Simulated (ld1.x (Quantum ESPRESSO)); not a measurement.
# An ultrasoft potential for Mg, from input to tests

Task: generate the file, and judge it by its errors in other configurations, its logarithmic derivatives, its ghosts and its cutoff.

The numbers are computed with ld1.x (Quantum ESPRESSO) 7.5 (PBEsol, scalar-relativistic, spin-unpolarised reference atom).

## (1) Settings

Typed settings, in words:

* element: magnesium (Mg, Z = 12)
* type: ultrasoft
* frozen core: [He]
* valence charge: 10
* reference configuration: 2s2 2p6 3s2 3p0
* partial waves: 2s (bound): rcut 1.15, rcutus 1.40 bohr; 3s (bound): rcut 1.15, rcutus 1.40 bohr; 2p (bound): rcut 1.15, rcutus 1.40 bohr; 3p (bound, empty): rcut 1.15, rcutus 1.40 bohr; 3d channel at -0.05 Ry: rcut 1.35, rcutus 1.50 bohr
* local potential: all-electron potential smoothed inside 1.35 bohr (lloc = -1)
* core correction: not asked for
* augmentation charge: PSQ, radius 1.25 bohr

An earlier all-electron run gives the scale for the radii.

All-electron outer shells of the reference configuration (PBEsol, scalar-relativistic, ld1.x):

```json
{"shell": "1s", "level (eV)": "-1256.64", "outermost node (bohr)": "–", "outermost maximum (bohr)": "0.09"}
{"shell": "2s", "level (eV)": "-79.59", "outermost node (bohr)": "0.18", "outermost maximum (bohr)": "0.55"}
{"shell": "2p", "level (eV)": "-46.55", "outermost node (bohr)": "–", "outermost maximum (bohr)": "0.48"}
{"shell": "3s", "level (eV)": "-4.68", "outermost node (bohr)": "0.90", "outermost maximum (bohr)": "2.56"}
{"shell": "3p", "level (eV)": "-1.30", "outermost node (bohr)": "0.96", "outermost maximum (bohr)": "3.50"}
```

## (2) The generation run

Contents of Mg.in:

```
 &input
   title='Mg', zed=12., rel=1, dft='PBESOL', iswitch=3,
   config='[Ne] 3s2 3p0 3d-2',
   nld=3, rlderiv=1.65, eminld=-8.0, emaxld=5.0, deld=0.04
 /
 &inputp
   pseudotype=3, tm=.true., lloc=-1, rcloc=1.35,
   nlcc=.false.,
   which_augfun='PSQ', rmatch_augfun=1.25,
   file_pseudopw='Mg.UPF', file_wfcaegen='ae.wfc', file_wfcncgen='nc.wfc', file_beta='beta', file_chi='chi', file_wfcusgen='us.wfc'
 /
5
2S  1  0   2.00   0.00  1.15  1.40  0.0
3S  2  0   2.00   0.00  1.15  1.40  0.0
2P  2  1   6.00   0.00  1.15  1.40  0.0
3P  3  1   0.00   0.00  1.15  1.40  0.0
3D  3  2  -2.00  -0.05  1.35  1.50  0.0
 &test
   configts(1)='2s2 2p6 3s2 3p0'
 /
```

The run is started by

```
$ ld1.x < Mg.in > Mg.out
```

Output in Mg.out (without the banner and most projector matrices):

```text
     Program LD1 v.7.5

     !!!!!!!!!!!!!!!!!!! WARNING !!!!!!!!!!!!!!!!!!!!!!!
     Message from routine ld1_readin:
     US requires at least two energies per channel 3D
     !!!!!!!!!!!!!!!!!!!!!!!!!!!!!!!!!!!!!!!!!!!!!!!!!!!
     --------------------------- All-electron run ----------------------------

     Mg
     scalar relativistic calculation

     atomic number is 12.00
     dft =PBESOL   lsd =0 sic =0 latt =0  beta=0.20 tr2=1.0E-14
     Exchange-correlation= PBESOL
                           (   1   4  10   8   0   0   0)
     mesh =1129 r(mesh) = 100.99726 a.u. xmin = -7.00 dx = 0.01250
     1 Ry =  13.60569312 eV, c = 137.03599908

     n l     nl                  e(Ry)          e(Ha)          e(eV)
     1 0     1S 1( 2.00)       -92.3614       -46.1807     -1256.6411
     2 0     2S 1( 2.00)        -5.8500        -2.9250       -79.5934
     2 1     2P 1( 6.00)        -3.4214        -1.7107       -46.5510
     3 0     3S 1( 2.00)        -0.3439        -0.1720        -4.6792
     3 1     3P 1( 0.00)        -0.0959        -0.0480        -1.3054

     final scf error:  8.7E-15 reached in  28 iterations

     Etot =    -399.681241 Ry,    -199.840621 Ha,   -5437.940313 eV

     Ekin =     400.031463 Ry,     200.015731 Ha,    5442.705319 eV
     Encl =    -959.622327 Ry,    -479.811163 Ha,  -13056.326892 eV
     Eh   =     191.669192 Ry,      95.834596 Ha,    2607.792209 eV
     Exc  =     -31.759569 Ry,     -15.879784 Ha,    -432.110949 eV

     normalization and overlap integrals

     s(1S/1S) =  1.000000  <r> =   0.1308  <r2> =    0.0231  r(max) =   0.0854
     s(2S/2S) =  1.000000  <r> =   0.6984  <r2> =    0.5875  r(max) =   0.5502
     s(2P/2P) =  1.000000  <r> =   0.6898  <r2> =    0.6120  r(max) =   0.4796
     s(3S/3S) =  1.000000  <r> =   3.1533  <r2> =   11.6604  r(max) =   2.5602
     s(3P/3P) =  1.000000  <r> =   4.5592  <r2> =   25.1389  r(max) =   3.4994

     ------------------------ End of All-electron run ------------------------

     --------------------- Generating US pseudopotential ---------------------

      Generating local potential from pseudized AE potential:
      Matching radius rcloc =   1.3500

      Local pseudo, rcloc= 1.337 Estimated cut-off energy=    13.57 Ry
      Wfc-us  2S rcutus= 1.405  Estimated cut-off energy=    27.53 Ry
      Wfc-us  3S rcutus= 1.405  Estimated cut-off energy=    58.10 Ry
      Wfc-us  2P rcutus= 1.405  Estimated cut-off energy=    42.35 Ry
      Wfc-us  3P rcutus= 1.405  Estimated cut-off energy=    82.14 Ry
      Wfc-us  3D rcutus= 1.515  Estimated cut-off energy=    44.67 Ry

     Q pseudized with Bessel functions
     Expected ecutrho=     248.5446 due to l1=  2   l2=  2

     ------------------- End of pseudopotential generation -------------------

     [... the all-electron block is printed once more ...]


     Computing logarithmic derivative in   1.64274
     Computing logarithmic derivative in   1.64274
     Computing the partial wave expansion
     R is outside the sphere for l=    0 j= 0.00
     R is outside the sphere for l=    0 j= 0.00
     R is outside the sphere for l=    1 j= 0.00
     R is outside the sphere for l=    1 j= 0.00
     R is outside the sphere for l=    2 j= 0.00

     ---------------------- Testing the pseudopotential ----------------------

     Mg
     scalar relativistic calculation

     atomic number is 12.00   valence charge is 10.00
     dft =PBESOL   lsd =0 sic =0 latt =0  beta=0.20 tr2=1.0E-14
     mesh =1129 r(mesh) = 100.99726 xmin = -7.00 dx = 0.01250

     n l     nl             e AE (Ry)        e PS (Ry)    De AE-PS (Ry)
     1 0     2S   1( 2.00)       -5.85000       -5.84995       -0.00006
     2 1     2P   1( 6.00)       -3.42144       -3.42138       -0.00006
     2 0     3S   1( 2.00)       -0.34392       -0.34391       -0.00001
     3 1     3P   1( 0.00)       -0.09594       -0.09594       -0.00000

     eps = 9.9E-15  iter =  4

     Etot =    -399.681241 Ry,    -199.840621 Ha,   -5437.940313 eV
     Etotps =  -124.630850 Ry,     -62.315425 Ha,   -1695.689099 eV

     Ekin =      24.976365 Ry,      12.488183 Ha,     339.820758 eV
     Encl =    -231.653870 Ry,    -115.826935 Ha,   -3151.811472 eV
     Ehrt =      96.722955 Ry,      48.361478 Ha,    1315.982846 eV
     Ecxc =     -16.284893 Ry,      -8.142447 Ha,    -221.567259 eV
     Epseu=       1.608593 Ry,       0.804297 Ha,      21.886027 eV

     ---------------------- End of pseudopotential test ----------------------
```

Wall time 2 s (1 thread of Intel Xeon Platinum 8375C at 2.90GHz, shared host). (Generation and the later configuration tests together.)

All-electron and pseudo partial waves u(r) = r·R(r), from the program's wave files:

| r (bohr) | 3s AE | 3s PS |
| --- | --- | --- |
| 0.075 | -0.1215 | 0.1654 |
| 0.150 | -0.0406 | 0.3169 |
| 0.225 | 0.0736 | 0.4422 |
| 0.300 | 0.1651 | 0.5320 |
| 0.375 | 0.2202 | 0.5808 |
| 0.450 | 0.2409 | 0.5875 |
| 0.525 | 0.2339 | 0.5551 |
| 0.600 | 0.2065 | 0.4902 |
| 0.675 | 0.1651 | 0.4016 |
| 0.750 | 0.1149 | 0.2993 |
| 0.825 | 0.0596 | 0.1926 |
| 0.900 | 0.0022 | 0.0895 |
| 0.975 | -0.0554 | -0.0044 |
| 1.050 | -0.1116 | -0.0861 |
| 1.125 | -0.1655 | -0.1553 |
| 1.200 | -0.2164 | -0.2136 |
| 1.275 | -0.2639 | -0.2636 |
| 1.350 | -0.3078 | -0.3078 |
| 1.425 | -0.3481 | -0.3481 |
| 1.500 | -0.3847 | -0.3847 |
| 1.575 | -0.4178 | -0.4178 |
| 1.650 | -0.4475 | -0.4475 |
| 1.725 | -0.4740 | -0.4740 |
| 1.800 | -0.4975 | -0.4975 |
| 1.875 | -0.5181 | -0.5181 |
| 1.950 | -0.5361 | -0.5361 |

## (3) Transferability test

Contents of Mg.test.in:

```
 &input
   title='Mg', zed=12., rel=1, dft='PBESOL', iswitch=2,
   config='[Ne] 3s2 3p0 3d-2'
 /
 &test
   file_pseudo='Mg.UPF', nconf=8,
   configts(1)='2s2 2p6 3s2 3p0',
   configts(2)='2s2 2p6 3s1 3p0',
   configts(3)='2s2 2p6 3s0 3p0',
   configts(4)='2s2 2p6 3s1.5 3p0',
   configts(5)='2s2 2p6 3s0 3p1',
   configts(6)='2s2 2p5 3s2 3p0',
   configts(7)='2s2 2p6 3s0 3p2',
   configts(8)='2s1 2p6 3s2 3p0'
 /
```

The run is started by

```
$ ld1.x < Mg.test.in > Mg.test.out
```

Mg.test.out, the pseudopotential blocks:

```text
     ---------------------- Testing the pseudopotential ----------------------

     Mg
     scalar relativistic calculation

     atomic number is 12.00   valence charge is 10.00
     dft =PBESOL   lsd =0 sic =0 latt =0  beta=0.20 tr2=1.0E-14
     mesh =1129 r(mesh) = 100.99726 xmin = -7.00 dx = 0.01250

     n l     nl             e AE (Ry)        e PS (Ry)    De AE-PS (Ry)
     1 0     2S   1( 2.00)       -5.85000       -5.84995       -0.00006
     2 1     2P   1( 6.00)       -3.42144       -3.42138       -0.00006
     2 0     3S   1( 2.00)       -0.34392       -0.34391       -0.00001
     3 1     3P   1( 0.00)       -0.09594       -0.09594       -0.00000

     eps = 9.7E-15  iter =  4

     Etot =    -399.681241 Ry,    -199.840621 Ha,   -5437.940313 eV
     Etotps =  -124.630850 Ry,     -62.315425 Ha,   -1695.689101 eV

     Ekin =      24.976365 Ry,      12.488183 Ha,     339.820758 eV
     Encl =    -231.653870 Ry,    -115.826935 Ha,   -3151.811472 eV
     Ehrt =      96.722955 Ry,      48.361478 Ha,    1315.982847 eV
     Ecxc =     -16.284893 Ry,      -8.142447 Ha,    -221.567259 eV
     Epseu=       1.608593 Ry,       0.804297 Ha,      21.886026 eV

     ---------------------- End of pseudopotential test ----------------------
```

7 tests gave no usable energy difference (2s2 2p6 3s1 3p0; 2s2 2p6 3s0 3p0; 2s2 2p6 3s1.5 3p0; 2s2 2p6 3s0 3p1; others); the test run stopped with "negative rho".

## (4) Logarithmic derivatives

Taken from the files of the generation run. The phase is arctan(r·u′/u) with u = r·R, unwrapped, with energies in Ry. A pole is an energy at which the radial function vanishes at the test radius. The pseudo phase is shifted by a multiple of π to meet the all-electron one at the reference energy. Levels narrower than the energy grid can be missing from the poles. The last column is the largest difference on the grid between −1 and +1 Ry.

| channel | radius (bohr) | reference (Ry) | poles AE | poles PS | window around the reference with phases within 0.05 rad (Ry) | largest difference near zero (rad) |
| --- | --- | --- | --- | --- | --- | --- |
| s | 1.64 | -0.34 | -5.63 | -5.63 | the whole range | 0.005 |
| p | 1.64 | -0.10 | -3.15 | -3.15 | the whole range | 0.000 |
| d | 1.64 | -0.05 | none | none | the whole range | 0.000 |

Phases (rad) along the scan:

| E (Ry) | s AE | s PS | d AE | d PS |
| --- | --- | --- | --- | --- |
| -8.00 | 1.303 | 1.302 | 1.368 | 1.368 |
| -7.52 | 1.279 | 1.278 | 1.362 | 1.363 |
| -7.04 | 1.239 | 1.238 | 1.356 | 1.357 |
| -6.56 | 1.141 | 1.139 | 1.350 | 1.350 |
| -6.08 | 0.236 | 0.232 | 1.343 | 1.343 |
| -5.60 | -1.591 | -1.591 | 1.335 | 1.335 |
| -5.12 | -1.727 | -1.728 | 1.326 | 1.326 |
| -4.64 | -1.780 | -1.781 | 1.316 | 1.317 |
| -4.16 | -1.814 | -1.815 | 1.305 | 1.306 |
| -3.68 | -1.843 | -1.844 | 1.293 | 1.293 |
| -3.20 | -1.872 | -1.873 | 1.279 | 1.279 |
| -2.72 | -1.902 | -1.903 | 1.262 | 1.262 |
| -2.24 | -1.937 | -1.937 | 1.243 | 1.243 |
| -1.76 | -1.978 | -1.978 | 1.220 | 1.220 |
| -1.28 | -2.029 | -2.029 | 1.192 | 1.192 |
| -0.80 | -2.095 | -2.095 | 1.157 | 1.157 |
| -0.32 | -2.186 | -2.186 | 1.112 | 1.112 |
| 0.16 | -2.314 | -2.315 | 1.053 | 1.053 |
| 0.64 | -2.507 | -2.510 | 0.970 | 0.970 |
| 1.12 | -2.799 | -2.808 | 0.849 | 0.849 |
| 1.60 | -3.198 | -3.220 | 0.659 | 0.661 |
| 2.08 | -3.615 | -3.649 | 0.353 | 0.357 |
| 2.56 | -3.938 | -3.976 | -0.099 | -0.090 |
| 3.04 | -4.155 | -4.191 | -0.574 | -0.562 |
| 3.52 | -4.298 | -4.334 | -0.918 | -0.906 |
| 4.00 | -4.397 | -4.433 | -1.133 | -1.122 |
| 4.48 | -4.469 | -4.505 | -1.269 | -1.259 |
| 4.96 | -4.523 | -4.561 | -1.363 | -1.353 |

## (5) Cutoff and ghost test in a Bessel basis

A separate test, outside the generator: the pseudo-atom's Hamiltonian at the reference potential is diagonalised in spherical Bessel functions j_l(qr) that vanish at 20 bohr, with q² up to the cutoff.

All-electron valence levels (Ry): 2s -5.8500, 3s -0.3439, 2p -3.4214, 3p -0.0959. The lowest levels of each channel (Ry) by cutoff; the last column sums, over occupied levels, occupation times the distance from the level at 400 Ry. A positive value at high cutoff is not a bound level.

| cutoff (Ry) | s #1 | s #2 | p #1 | p #2 | d #1 | f #1 | Σ f·Δε (mRy) |
| --- | --- | --- | --- | --- | --- | --- | --- |
| 8 | -5.5252 | -0.2485 | -2.4779 | -0.0440 | 0.0549 | 0.1085 | 6502.0 |
| 12 | -5.7456 | -0.2692 | -3.0303 | -0.0576 | 0.0548 | 0.1085 | 2704.9 |
| 18 | -5.8302 | -0.2864 | -3.3128 | -0.0665 | 0.0548 | 0.1085 | 806.9 |
| 25 | -5.8465 | -0.3003 | -3.3970 | -0.0712 | 0.0548 | 0.1085 | 241.3 |
| 35 | -5.8495 | -0.3267 | -3.4188 | -0.0761 | 0.0548 | 0.1085 | 50.9 |
| 40 | -5.8496 | -0.3373 | -3.4204 | -0.0783 | 0.0548 | 0.1085 | 20.6 |
| 45 | -5.8497 | -0.3412 | -3.4210 | -0.0828 | 0.0548 | 0.1085 | 8.9 |
| 50 | -5.8499 | -0.3433 | -3.4210 | -0.0867 | 0.0548 | 0.1085 | 4.2 |
| 60 | -5.8500 | -0.3436 | -3.4211 | -0.0935 | 0.0548 | 0.1085 | 2.6 |
| 80 | -5.8500 | -0.3438 | -3.4214 | -0.0956 | 0.0548 | 0.1085 | 0.6 |
| 100 | -5.8500 | -0.3439 | -3.4214 | -0.0958 | 0.0548 | 0.1085 | 0.3 |
| 400 | -5.8500 | -0.3439 | -3.4215 | -0.0959 | 0.0548 | 0.1085 | 0.0 |

The sum stays within 10 mRy from 45 Ry and within 1 mRy from 80 Ry. The sum leaves out empty levels, which can need more. Ghost test: no level below the all-electron spectrum of its channel (s, p, d, f tested).

## (6) Summary of results

| quantity | value |
| --- | --- |
| cutoffs for 10 and 1 mRy, occupied levels | 45 Ry and 80 Ry |
| bound ghosts | none found |
| configuration tests | no usable energy difference |
| largest phase difference near zero energy, channels read | 0.005 rad |
| lowest eigenvalue of the overlap (Bessel basis) | 0.124 (p) |
| density cutoff estimated by the generator | 249 Ry |

In words: The test run broke off, so later configurations gave nothing; no test gave an energy difference. The potential is of middling hardness: the looser tolerance needs 45 Ry. It is free of bound ghosts as far as tested. Near zero energy the phases of the channels with partial waves agree within 0.005 rad. These are tests on the free atom; a crystal test is still owed.
